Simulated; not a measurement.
# IrRu2: from a guess to a relaxed structure, part 2 of 2

Where does this trial cell of IrRu2 go when cell and atoms are let free?

DFT PBE, scalar-relativistic, plane waves, PAW. The steps go on from the part before.

### 5 Final relaxation

The end of the coarse run is made exact in the group found at a tolerance of 0.06 Å and reduced to its primitive cell.

The input, input.yaml:

```yaml
crystal:
  lattice:
    - [2.7161651387, 0.0, 0.0]
    - [-1.3580825693, 2.352268011, 0.0]
    - [0.0, 0.0, 6.6253021104]
  atoms:
    - { symbol: Ru, position: [0.6666666667, 0.3333333333, 0.8376250685] }
    - { symbol: Ru, position: [0.3333333333, 0.6666666667, 0.1623749315] }
    - { symbol: Ir, position: [0.0, 0.0, 0.5] }
basis:
  ecutwfc: 420
kpoints:
  mp_grid: { grid: [18, 18, 8] }
hamiltonian:
  xc: pbe
scf:
  occupations: { method: gaussian, width: 0.1 }
output:
  forces: true
  stress: true
  eigenvalues: true
  write_density: true
  write_potential: true
  elf: true
  volumetric_format: npy
relax:
  adjacent_minimum: "off"
  f_tol: 0.01
  max_steps: 80
  cell: { stress_tol: 0.05 }
```

Launch:

```console
$ dft run input.yaml --threads 1 --pin off --max-ram 2560MiB --backend cpu --events-out ev --progress --plain --runs-dir out
```

Log:

```text
Warning: RAYON_NUM_THREADS=1 ignored (pool sized by the plan → 1); use --threads N
Engine: dft, aarch64-unknown-linux-gnu
Pseudopotentials: kind: paw
Pseudopotential: Ru, paw, valence charge 16, recommended cutoff 420 eV (normal), Ru.paw
Pseudopotential: Ir, paw, valence charge 17, recommended cutoff 420 eV (normal), Ir.paw
Functional definition: PBE
  parameter kappa = 0.804
  parameter beta = 0.06672455060314922
  exchange = pbe_x(kappa = kappa, mu = beta*pi^2/3)
  correlation = pbe_c(beta = beta)
Crystal: 3 atoms, lattice volume = 42.330 Å³
Basis set: ecut = 420 eV, 845 PW (Γ), exchange–correlation on 40×40×90 points (8 copies of the dense FFT grid, shifted against one another)
Bands: 30, of which v1, the nominal top of the filled ones, is band 25 counted from 1 (24 counted from 0)
Symmetry: 12 space group operations
Space group: P-3m1 (ITA 164), of the structure as read, at distance tolerance 3.5e-5 Å
k-points: 266 of 2592
Non-local potential: Ru, projectors of the file, l = 0: 3, l = 1: 2, l = 2: 2, l = 3: 1
Non-local potential: Ir, projectors of the file, l = 0: 3, l = 1: 2, l = 2: 2, l = 3: 1
PAW form: soft (Blöchl's): semilocal exchange-correlation on the pseudo side does not see the compensation charge
PAW one-centre angular grid: Ru, 590 points (default); XC on 64 Gauss nodes
PAW one-centre angular grid: Ir, 590 points (default); XC on 64 Gauss nodes
Initial density: superposition of atomic densities (neutral atoms: chi_scale 0, normalization atom), corrected by the library's trained network
Initial wavefunctions: pseudopotential atomic-orbital guess
Functional: x = pbe(κ = 0.804, μ = 0.2195149727645171), c = pbe(β = 0.06672455060314922)
SCF iter   1: F=—  HF=-23692.623615 eV  |F-HF|=—  |Δ(HF+E_count)|=         —  Δρ=5.03e-3  dr2=2.68e-3  ethr=1.77e-3  ⟨swp⟩=4.5  Hψ=26781  notcnv=0
preconditioner: auto → Kerker (q_TF=auto, 2.796 Å⁻¹)  [metal: Δε(μ)=0.002 eV  Ē_g=5.838 eV  σ=0.100 eV  W_gap=0.01  n_scr=10 (ndim 8)  ℏωp=28.5 eV  f_vac=0.000  D(μ)=3.15/eV (n_scr^D=36)]
SCF iter   2: F=—  HF=-23692.626805 eV  |F-HF|=—  |Δ(HF+E_count)|=   3.19e-3  Δρ=2.77e-3  dr2=7.70e-4  ethr=5.46e-6  ⟨swp⟩=2.0  Hψ=16242  notcnv=0
SCF iter   3: F=—  HF=-23692.627517 eV  |F-HF|=—  |Δ(HF+E_count)|=   7.11e-4  Δρ=2.21e-4  dr2=1.04e-5  ethr=1.57e-6  ⟨swp⟩=2.2  Hψ=11599  notcnv=0
SCF iter   4: F=—  HF=-23692.627527 eV  |F-HF|=—  |Δ(HF+E_count)|=   1.06e-5  Δρ=5.79e-5  dr2=1.12e-6  ethr=2.12e-8  ⟨swp⟩=2.0  Hψ=13217  notcnv=0
SCF iter   5: F=—  HF=-23692.627527 eV  |F-HF|=—  |Δ(HF+E_count)|=   2.82e-8  Δρ=1.17e-5  dr2=1.55e-7  ethr=2.28e-9  ⟨swp⟩=2.2  Hψ=10042  notcnv=0
SCF iter   6: F=-23692.627527 eV  HF=-23692.627527 eV  |F-HF|=3.84e-9  |Δ(HF+E_count)|=   1.91e-9  Δρ=6.05e-6  dr2=1.00e-8  ethr=2.04e-10  ⟨swp⟩=8.8  Hψ=46733  notcnv=0
SCF 1 converged in 6 iterations: F = -23692.627527 eV  dr2 = 1.00e-8
relax step   1: F+E_penalty+E_count = -23692.62752730 eV  Δ(F+E_penalty+E_count) = +0.000e0 eV  max|allowed force component| = 9.373e-2 eV/Å  Δτ_max = 0.0000 Å  P = -1.627 GPa  Ω = 42.330 Å³  (6 SCF iters, dr2 threshold 1.00e-7 eV, accepted)
Crystal: 3 atoms, lattice volume = 41.816 Å³
Initial density: handed on by an earlier stage of this run
Initial wavefunctions: those handed on with the density
iter 1 solved again at ethr=1.54e-6 eV; its pass at ethr=3.10e-3 eV (dr2=7.56e-4 eV) is discarded
SCF iter   1: F=—  HF=-23692.625768 eV  |F-HF|=—  |Δ(HF+E_count)|=         —  Δρ=1.34e-3  dr2=5.57e-4  ethr=1.54e-6  ⟨swp⟩=2.0  Hψ=42303  notcnv=0
preconditioner: auto → Kerker (q_TF=auto, 2.801 Å⁻¹)  [metal: Δε(μ)=0.001 eV  Ē_g=5.938 eV  σ=0.100 eV  W_gap=0.01  n_scr=10 (ndim 8)  ℏωp=28.7 eV  f_vac=0.000  D(μ)=3.04/eV (n_scr^D=36)]
SCF iter   2: F=—  HF=-23692.625734 eV  |F-HF|=—  |Δ(HF+E_count)|=   3.41e-5  Δρ=8.05e-4  dr2=2.65e-4  ethr=1.14e-6  ⟨swp⟩=1.0  Hψ=7980  notcnv=0
SCF iter   3: F=—  HF=-23692.625720 eV  |F-HF|=—  |Δ(HF+E_count)|=   1.45e-5  Δρ=1.08e-4  dr2=1.83e-5  ethr=5.42e-7  ⟨swp⟩=2.5  Hψ=10587  notcnv=0
SCF iter   4: F=—  HF=-23692.625718 eV  |F-HF|=—  |Δ(HF+E_count)|=   1.90e-6  Δρ=2.63e-5  dr2=8.07e-7  ethr=3.74e-8  ⟨swp⟩=2.1  Hψ=10807  notcnv=0
iter 5 did not close the SCF: its close was put off for the readings that it lacked (scf_convergence_deferred on its scf_iter line)
SCF iter   5: F=-23692.625718 eV  HF=-23692.625718 eV  |F-HF|=2.20e-8  |Δ(HF+E_count)|=   6.34e-8  Δρ=6.18e-6  dr2=3.04e-8  ethr=1.65e-9  ⟨swp⟩=1.2  Hψ=8136  notcnv=0
SCF iter   6: F=-23692.625718 eV  HF=-23692.625718 eV  |F-HF|=1.48e-9  |Δ(HF+E_count)|=   2.31e-9  Δρ=1.45e-6  dr2=1.98e-9  ethr=6.20e-11  ⟨swp⟩=5.6  Hψ=45636  notcnv=0
SCF 2 converged in 6 iterations: F = -23692.625718 eV  dr2 = 1.98e-9
relax step   2: F+E_penalty+E_count = -23692.62571757 eV  Δ(F+E_penalty+E_count) = +1.810e-3 eV  max|allowed force component| = 3.073e-2 eV/Å  Δτ_max = 0.0064 Å  P = +2.420 GPa  Ω = 41.816 Å³  energy of the carried Pulay correction = +2.364e-4 eV  (6 SCF iters, dr2 threshold 3.00e-7 eV, rejected (line search))
Crystal: 3 atoms, lattice volume = 42.142 Å³
iter 1 solved again at ethr=3.35e-7 eV; its pass at ethr=3.10e-3 eV (dr2=1.64e-4 eV) is discarded
SCF iter   1: F=—  HF=-23692.630866 eV  |F-HF|=—  |Δ(HF+E_count)|=         —  Δρ=7.04e-4  dr2=1.73e-4  ethr=3.35e-7  ⟨swp⟩=2.8  Hψ=42935  notcnv=0
preconditioner: auto → Kerker (q_TF=auto, 2.798 Å⁻¹)  [metal: Δε(μ)=0.006 eV  Ē_g=5.873 eV  σ=0.100 eV  W_gap=0.03  n_scr=10 (ndim 8)  ℏωp=28.6 eV  f_vac=0.000  D(μ)=3.12/eV (n_scr^D=36)]
SCF iter   2: F=—  HF=-23692.630856 eV  |F-HF|=—  |Δ(HF+E_count)|=   1.01e-5  Δρ=4.24e-4  dr2=7.64e-5  ethr=3.35e-7  ⟨swp⟩=1.0  Hψ=7980  notcnv=0
SCF iter   3: F=—  HF=-23692.630862 eV  |F-HF|=—  |Δ(HF+E_count)|=   5.93e-6  Δρ=5.68e-5  dr2=4.23e-6  ethr=1.56e-7  ⟨swp⟩=2.5  Hψ=10765  notcnv=0
SCF iter   4: F=—  HF=-23692.630859 eV  |F-HF|=—  |Δ(HF+E_count)|=   3.50e-6  Δρ=1.45e-5  dr2=2.71e-7  ethr=8.63e-9  ⟨swp⟩=2.0  Hψ=10365  notcnv=0
SCF iter   5: F=—  HF=-23692.630859 eV  |F-HF|=—  |Δ(HF+E_count)|=   2.30e-8  Δρ=3.72e-6  dr2=1.34e-8  ethr=5.53e-10  ⟨swp⟩=1.1  Hψ=8086  notcnv=0
SCF iter   6: F=—  HF=-23692.630859 eV  |F-HF|=—  |Δ(HF+E_count)|=   1.33e-9  Δρ=8.24e-7  dr2=4.77e-10  ethr=2.74e-11  ⟨swp⟩=1.9  Hψ=10439  notcnv=0
SCF iter   7: F=-23692.630859 eV  HF=-23692.630859 eV  |F-HF|=3.64e-12  |Δ(HF+E_count)|=  2.91e-11  Δρ=2.40e-7  dr2=1.67e-11  ethr=1.00e-12  ⟨swp⟩=4.3  Hψ=40486  notcnv=0
SCF 3 converged in 7 iterations: F = -23692.630859 eV  dr2 = 1.67e-11
relax step   3: F+E_penalty+E_count = -23692.63085873 eV  Δ(F+E_penalty+E_count) = -3.331e-3 eV  max|allowed force component| = 1.105e-2 eV/Å  Δτ_max = 0.0042 Å  P = -0.191 GPa  Ω = 42.142 Å³  energy of the carried Pulay correction = +8.595e-5 eV  (7 SCF iters, accepted)
Crystal: 3 atoms, lattice volume = 42.109 Å³
iter 1 solved again at ethr=3.91e-9 eV; its pass at ethr=3.10e-3 eV (dr2=1.91e-6 eV) is discarded
SCF iter   1: F=—  HF=-23692.630882 eV  |F-HF|=—  |Δ(HF+E_count)|=         —  Δρ=6.87e-5  dr2=1.94e-6  ethr=3.91e-9  ⟨swp⟩=3.3  Hψ=38308  notcnv=0
preconditioner: auto → Kerker (q_TF=auto, 2.798 Å⁻¹)  [metal: Δε(μ)=0.006 eV  Ē_g=5.880 eV  σ=0.100 eV  W_gap=0.03  n_scr=10 (ndim 8)  ℏωp=28.6 eV  f_vac=0.000  D(μ)=3.12/eV (n_scr^D=36)]
SCF iter   2: F=—  HF=-23692.630895 eV  |F-HF|=—  |Δ(HF+E_count)|=   1.28e-5  Δρ=3.92e-5  dr2=5.59e-7  ethr=3.91e-9  ⟨swp⟩=1.0  Hψ=7980  notcnv=0
iter 3 did not close the SCF: its close was put off for the readings that it lacked (scf_convergence_deferred on its scf_iter line)
SCF iter   3: F=-23692.630895 eV  HF=-23692.630895 eV  |F-HF|=1.00e-8  |Δ(HF+E_count)|=   7.86e-8  Δρ=6.24e-6  dr2=1.93e-8  ethr=1.14e-9  ⟨swp⟩=2.0  Hψ=10408  notcnv=0
iter 4 did not close the SCF: its close was put off for the readings that it lacked (scf_convergence_deferred on its scf_iter line)
SCF iter   4: F=-23692.630895 eV  HF=-23692.630895 eV  |F-HF|=9.24e-10  |Δ(HF+E_count)|=   2.45e-9  Δρ=1.15e-6  dr2=1.24e-9  ethr=3.93e-11  ⟨swp⟩=2.0  Hψ=10721  notcnv=0
iter 5 did not close the SCF: its close was put off for the readings that it lacked (scf_convergence_deferred on its scf_iter line)
SCF iter   5: F=-23692.630895 eV  HF=-23692.630895 eV  |F-HF|=5.09e-11  |Δ(HF+E_count)|=  1.16e-10  Δρ=2.55e-7  dr2=5.89e-11  ethr=2.53e-12  ⟨swp⟩=2.3  Hψ=12373  notcnv=0
SCF iter   6: F=-23692.630895 eV  HF=-23692.630895 eV  |F-HF|=1.09e-11  |Δ(HF+E_count)|=  3.64e-12  Δρ=7.76e-8  dr2=7.57e-12  ethr=1.00e-12  ⟨swp⟩=4.1  Hψ=33481  notcnv=0
SCF 4 converged in 6 iterations: F = -23692.630895 eV  dr2 = 7.57e-12
relax step   4: F+E_penalty+E_count = -23692.63089456 eV  Δ(F+E_penalty+E_count) = -3.582e-5 eV  max|allowed force component| = 5.633e-3 eV/Å  Δτ_max = 0.0002 Å  P = +0.064 GPa  Ω = 42.109 Å³  energy of the carried Pulay correction = +1.012e-4 eV  (6 SCF iters, dr2 threshold 2.19e-7 eV, accepted)
Crystal: 3 atoms, lattice volume = 42.117 Å³
iter 1 solved again at ethr=2.36e-10 eV; its pass at ethr=3.10e-3 eV (dr2=1.16e-7 eV) is discarded
SCF iter   1: F=—  HF=-23692.630881 eV  |F-HF|=—  |Δ(HF+E_count)|=         —  Δρ=2.38e-5  dr2=1.25e-7  ethr=2.36e-10  ⟨swp⟩=2.6  Hψ=35918  notcnv=0
preconditioner: auto → Kerker (q_TF=auto, 2.798 Å⁻¹)  [metal: Δε(μ)=0.006 eV  Ē_g=5.878 eV  σ=0.100 eV  W_gap=0.04  n_scr=10 (ndim 8)  ℏωp=28.6 eV  f_vac=0.000  D(μ)=3.12/eV (n_scr^D=36)]
SCF iter   2: F=—  HF=-23692.630894 eV  |F-HF|=—  |Δ(HF+E_count)|=   1.31e-5  Δρ=1.36e-5  dr2=4.68e-8  ethr=2.36e-10  ⟨swp⟩=2.0  Hψ=12094  notcnv=0
iter 3 did not close the SCF: its close was put off for the readings that it lacked (scf_convergence_deferred on its scf_iter line)
SCF iter   3: F=-23692.630894 eV  HF=-23692.630894 eV  |F-HF|=3.25e-9  |Δ(HF+E_count)|=   4.45e-9  Δρ=2.08e-6  dr2=4.07e-9  ethr=9.56e-11  ⟨swp⟩=2.1  Hψ=11333  notcnv=0
iter 4 did not close the SCF: its close was put off for the readings that it lacked (scf_convergence_deferred on its scf_iter line)
SCF iter   4: F=-23692.630894 eV  HF=-23692.630894 eV  |F-HF|=1.31e-10  |Δ(HF+E_count)|=  4.11e-10  Δρ=5.82e-7  dr2=1.80e-10  ethr=8.30e-12  ⟨swp⟩=2.2  Hψ=10988  notcnv=0
iter 5 did not close the SCF: its close was put off for the readings that it lacked (scf_convergence_deferred on its scf_iter line)
SCF iter   5: F=-23692.630894 eV  HF=-23692.630894 eV  |F-HF|=2.91e-11  |Δ(HF+E_count)|=  7.28e-12  Δρ=1.39e-7  dr2=2.47e-11  ethr=1.00e-12  ⟨swp⟩=1.0  Hψ=7980  notcnv=0
SCF iter   6: F=-23692.630894 eV  HF=-23692.630894 eV  |F-HF|=3.64e-12  |Δ(HF+E_count)|=  7.28e-12  Δρ=4.15e-8  dr2=8.99e-13  ethr=1.00e-12  ⟨swp⟩=4.0  Hψ=34733  notcnv=0
SCF 5 converged in 6 iterations: F = -23692.630894 eV  dr2 = 8.99e-13
relax step   5: F+E_penalty+E_count = -23692.63089419 eV  Δ(F+E_penalty+E_count) = +3.681e-7 eV  max|allowed force component| = 2.338e-3 eV/Å  Δτ_max = 0.0002 Å  P = +0.007 GPa  Ω = 42.117 Å³  energy of the carried Pulay correction = +9.772e-5 eV  (6 SCF iters, accepted)
Initial wavefunctions: pseudopotential atomic-orbital guess (no wavefunctions were taken with the density)
iter 1 solved again at ethr=1.91e-8 eV; its pass at ethr=3.10e-3 eV (dr2=9.37e-6 eV) is discarded
SCF iter   1: F=—  HF=-23692.630775 eV  |F-HF|=—  |Δ(HF+E_count)|=         —  Δρ=4.90e-5  dr2=4.95e-8  ethr=1.91e-8  ⟨swp⟩=3.1  Hψ=51393  notcnv=0
SCF iter   2: F=—  HF=-23692.630788 eV  |F-HF|=—  |Δ(HF+E_count)|=   1.25e-5  Δρ=2.48e-5  dr2=1.18e-8  ethr=1.01e-10  ⟨swp⟩=2.1  Hψ=14078  notcnv=0
SCF iter   3: F=—  HF=-23692.630788 eV  |F-HF|=—  |Δ(HF+E_count)|=   3.85e-7  Δρ=1.34e-6  dr2=1.38e-10  ethr=2.40e-11  ⟨swp⟩=3.0  Hψ=14546  notcnv=0
iter 4 did not close the SCF: its close was put off for the readings that it lacked (scf_convergence_deferred on its scf_iter line)
SCF iter   4: F=-23692.630788 eV  HF=-23692.630788 eV  |F-HF|=7.28e-12  |Δ(HF+E_count)|=  6.40e-10  Δρ=1.27e-7  dr2=3.97e-12  ethr=1.00e-12  ⟨swp⟩=1.0  Hψ=7980  notcnv=0
iter 5 did not close the SCF: its close was put off for the readings that it lacked (scf_convergence_deferred on its scf_iter line)
SCF iter   5: F=-23692.630788 eV  HF=-23692.630788 eV  |F-HF|=7.28e-12  |Δ(HF+E_count)|=  7.28e-12  Δρ=3.99e-8  dr2=7.54e-13  ethr=1.00e-12  ⟨swp⟩=1.0  Hψ=7980  notcnv=0
iter 6 did not close the SCF: its close was put off for the readings that it lacked (scf_convergence_deferred on its scf_iter line)
SCF iter   6: F=-23692.630788 eV  HF=-23692.630788 eV  |F-HF|=7.28e-12  |Δ(HF+E_count)|=    0.00e0  Δρ=7.39e-9  dr2=2.82e-14  ethr=1.00e-12  ⟨swp⟩=1.0  Hψ=7980  notcnv=0
iter 7 did not close the SCF: its close was put off for the readings that it lacked (scf_convergence_deferred on its scf_iter line)
SCF iter   7: F=-23692.630788 eV  HF=-23692.630788 eV  |F-HF|=7.28e-12  |Δ(HF+E_count)|=    0.00e0  Δρ=2.82e-9  dr2=7.80e-15  ethr=1.00e-12  ⟨swp⟩=1.0  Hψ=7980  notcnv=0
SCF iter   8: F=-23692.630788 eV  HF=-23692.630788 eV  |F-HF|=0.00e0  |Δ(HF+E_count)|=  7.28e-12  Δρ=6.74e-10  dr2=1.66e-16  ethr=1.00e-12  ⟨swp⟩=2.0  Hψ=23284  notcnv=0
SCF 6 converged in 8 iterations: F = -23692.630788 eV  dr2 = 1.66e-16
relax step   6: F+E_penalty+E_count = -23692.63078813 eV  Δ(F+E_penalty+E_count) = +1.061e-4 eV  max|allowed force component| = 2.336e-3 eV/Å  Δτ_max = 0.0000 Å  P = +0.012 GPa  Ω = 42.117 Å³  stress off target by 1.69e-2 GPa  SCF on the basis re-selected at this cell (its energy is not comparable with the rows above)  (8 SCF iters)
basis re-selected at this cell: Δ(F+E_penalty+E_count) = +1.061e-4 eV, ΔP = +0.004 GPa vs the last step (what re-selecting the basis moved, of the pressure what is left beyond the Pulay correction that the steps carried, after the strain that the cell walked since its last selection, with what the two solves' SCF thresholds leave and, on support functions, any second-order correction that the steps lacked; it is no measure of the basis error at this ecutwfc). This SCF's stress stands 1.69e-2 GPa from its target on what of the cell is left free (relax.cell.stress_tol is 5.00e-2 GPa) and its largest allowed force component is 2.34e-3 eV/Å (relax.f_tol is 1.00e-2 eV/Å): within both
SCF converged after 8 iterations
Free energy (F): -23692.630788 eV
Harris-Foulkes:  -23692.630788 eV  (|F-HF|=0.00e0)
Internal energy: -23692.615164 eV  (E = F + TS)
E sigma→0 (E₀):  -23692.622976 eV
Entropy (-TS):   -0.015624 eV (-5.208 meV/atom)
Fermi energy:    23.646683 eV
--- Per-component energies (eV) ---
  E_band       = -214.182114
  E_kinetic    = 1649.538218
  E_local      = -3643.693178  (includes V_loc(G=0)·N_el)
  E_nonlocal   = 758.792937
  E_hartree    = 1237.095034
  E_xc         = -648.685952
  E_vxc        = -778.051778  (∫ρ·V_xc dr)
  E_paw        = -16144.710114  (= ΣΔE_a)
  E_vpaw       = -674.958078  (= ΣTr[D̂ρ^β])
  E_aug_tail   = -0.000303  (compensation charges beyond the density's cutoff)
  E_ewald      = -6900.951806
  E_smearing   = -0.015624  (= −TS)
  E_closure    = 0.000000  (closes the sum)
  Σ components = -23692.630788   (vs F -23692.630788, Δ=0.00e0)
--- Forces (eV/Å), atoms counted from 1 ---
  atom   1  Ru    -0.00000000    -0.00000000     0.00233568
  atom   2  Ru     0.00000000     0.00000000    -0.00233568
  atom   3  Ir    -0.00000000    -0.00000000     0.00000000
  max |Σ_I F_I| component: 2.31e-18 eV/Å
--- Stress (GPa, compression-positive) ---
        0.016925       0.000000      -0.000000
        0.000000       0.016925      -0.000000
       -0.000000      -0.000000       0.001299
  P = ⅓ Tr σ = 0.0117 GPa (0.117 kbar)
--- Band table (eV; the first three rows and the last of 266) ---
  k-point 0: bands = ["-68.9224", "-49.4033", "-49.3037", "-25.7743", "-25.5009", "-25.5009", "-19.6549", "-19.0754", "-18.9623", "-18.9623", "-18.8792", "-18.8792", "14.2972", "16.9141", "17.7707", "20.3212", "20.3212", "20.6249", "21.0053", "21.0053", "21.1941", "21.1941", "21.3686", "21.7251", "23.2092", "23.2092", "23.8862", "23.8862", "24.3158", "24.3158"]
  k-point 1: bands = ["-68.9224", "-49.4033", "-49.3037", "-25.7745", "-25.5009", "-25.5009", "-19.6522", "-19.0780", "-18.9623", "-18.9623", "-18.8792", "-18.8792", "14.3435", "16.8955", "17.7210", "20.3211", "20.3211", "20.4475", "20.9992", "20.9992", "21.0251", "21.2339", "21.2339", "22.3631", "23.1773", "23.1773", "23.6774", "23.6774", "24.5321", "24.5321"]
  k-point 2: bands = ["-68.9224", "-49.4034", "-49.3036", "-25.7747", "-25.5008", "-25.5008", "-19.6458", "-19.0844", "-18.9621", "-18.9621", "-18.8793", "-18.8793", "14.4656", "16.8441", "17.5773", "20.1261", "20.3180", "20.3180", "20.8410", "21.0153", "21.0153", "21.3049", "21.3049", "23.0778", "23.0778", "23.1906", "23.4207", "23.4207", "24.8270", "24.8270"]
  k-point 265: bands = ["-68.8707", "-49.2345", "-49.2345", "-25.9381", "-25.9381", "-25.6729", "-19.5325", "-19.5325", "-19.5203", "-19.3484", "-19.1533", "-19.1533", "18.7465", "18.7465", "18.9793", "19.0122", "19.0122", "19.1311", "20.3411", "20.3411", "20.6425", "22.4687", "22.4687", "22.9206", "24.7661", "24.9648", "24.9648", "30.5253", "31.1643", "31.2361"]
--- Relaxed structure (5 steps of the walk, 4 accepted, 1 SCFs on fresh bases) ---
  F+E_penalty+E_count = -23692.63078813 eV   max|allowed force component| = 2.336e-3 eV/Å   (the final SCF, on the basis selected at the relaxed cell)
  cell:  # Å, volume = 42.1167 Å³
    - [2.705979152145606, -2.8759255427392673e-11, 1.1184328512208944e-19]
    - [-1.3529895760478967, 2.343446687883551, -1.3888121570219406e-30]
    - [2.7280946301767786e-19, 1.5750661690297345e-19, 6.641635728320506]
  atoms:
    - { symbol: Ru, position: [0.6666666666666665, 0.3333333333333333, 0.8383197387566396] }
    - { symbol: Ru, position: [0.3333333333333333, 0.6666666666666666, 0.16168026124336046] }
    - { symbol: Ir, position: [4.81482486096809e-35, -2.407412430484045e-35, 0.5] }
```

Wall time 80 s (1 thread of Arm Neoverse V2, shared host); peak memory 0.53 GiB.

Relaxation path:

```
step  energy from step 1 (eV/cell)  largest force component (eV/Å)  pressure (GPa)  volume (Å³)
   1                        0.0000                          0.0937           -1.63        42.33
   2                        0.0018                          0.0307            2.42        41.82
   3                       -0.0033                          0.0110           -0.19        42.14
   4                       -0.0034                          0.0056            0.06        42.11
   5                       -0.0034                          0.0023            0.01        42.12
   6                       -0.0033                          0.0023            0.01        42.12
```

Step 1 is the start. Step 6 repeats the geometry before it on a plane-wave basis chosen anew for that cell, so its energy need not be comparable with the rows above. Step 2 was tried and not accepted.

|  | before | after | change |
| --- | --- | --- | --- |
| a (Å) | 2.716 | 2.706 | -0.4 % |
| b (Å) | 2.716 | 2.706 | -0.4 % |
| c (Å) | 6.625 | 6.642 | +0.2 % |
| volume (Å³/atom) | 14.11 | 14.04 | -0.5 % |
| shortest distance (Å) | 2.662 | 2.656 | -0.2 % |
| space group (0.01 Å) | P-3m1 | P-3m1 | same |

Forces and stress were held to the start's 12 operations: a distortion of lower symmetry was not tested.

Density in a lattice plane of the grid's cell (edges 2.71 and 6.64 Å, at 0.333 of the third edge), which holds Ru.

Ten even steps from '0' (0.18 e/Å³) to '9' (9.87 e/Å³):
```
0000012210
0000146752
0000269984
0000258973
0000024431
0000000000
0000000000
0000000000
0110000000
1121000000
0110000000
0000000000
0000000000
0000000000
0000000000
0111000000
0111000000
0010000000
0000000000
0000000000
```
Columns run along the first of these edges and rows up along the second, over one cell in 10 and 20 even steps from the bottom left corner. Atoms in the plane (fractional): Ru at (0.67, 0.84).

ELF in the same plane.

Ten even steps from ' ' (0.19) to '@' (0.67):
```
....::....==****++::
........++@@@@%%@@**
--....::##@@==::%%%%
::......**@@##**@@%%
  ....  ::##%%@@##==
....::..  ..::::..  
::....::::..    ..::
::::::::..::::::::::
--==++--..::::::::::
--++++==::::::::::::
--====--::..::::..::
::::::::......  ....
::::::::..        ..
........            
  ......      ..    
::====--......::....
--++**==::..::::....
..--==::....::::::..
..........::::::::..
::....::::..    ....
```
Columns run along the first of these edges and rows up along the second, over one cell in 10 and 20 even steps from the bottom left corner. Atoms in the plane (fractional): Ru at (0.67, 0.84).

Both are smooth fields of the valence electrons: close to the nuclei they are not physical.

### 6 What came out

This closing draws on all 2 parts. Changes of volume or cell count from the first structure of part 1.

| quantity | value |
| --- | --- |
| symmetry at the end (tolerance 0.05 Å) | space group P-3m1 (No. 164) |
| conventional cell | a = 2.706 Å, b = 2.706 Å, c = 6.642 Å, α = 90.00°, β = 90.00°, γ = 120.00° |
| volume | 14.04 Å³/atom |
| energy over the elements | +0.02 eV/atom |
| gap on the mesh | none (metal) |

**Reading.** The space group P-3m1 (No. 164) is kept, and the volume per atom grows by 2.8 % from the first guess. The formation energy of this structure is too near zero to say whether it is bound against the elements. No finished test with a distortion of lower symmetry is shown, so the end may be a saddle point. Spin-orbit coupling is left out for Ir. Other magnetic orders were not searched.
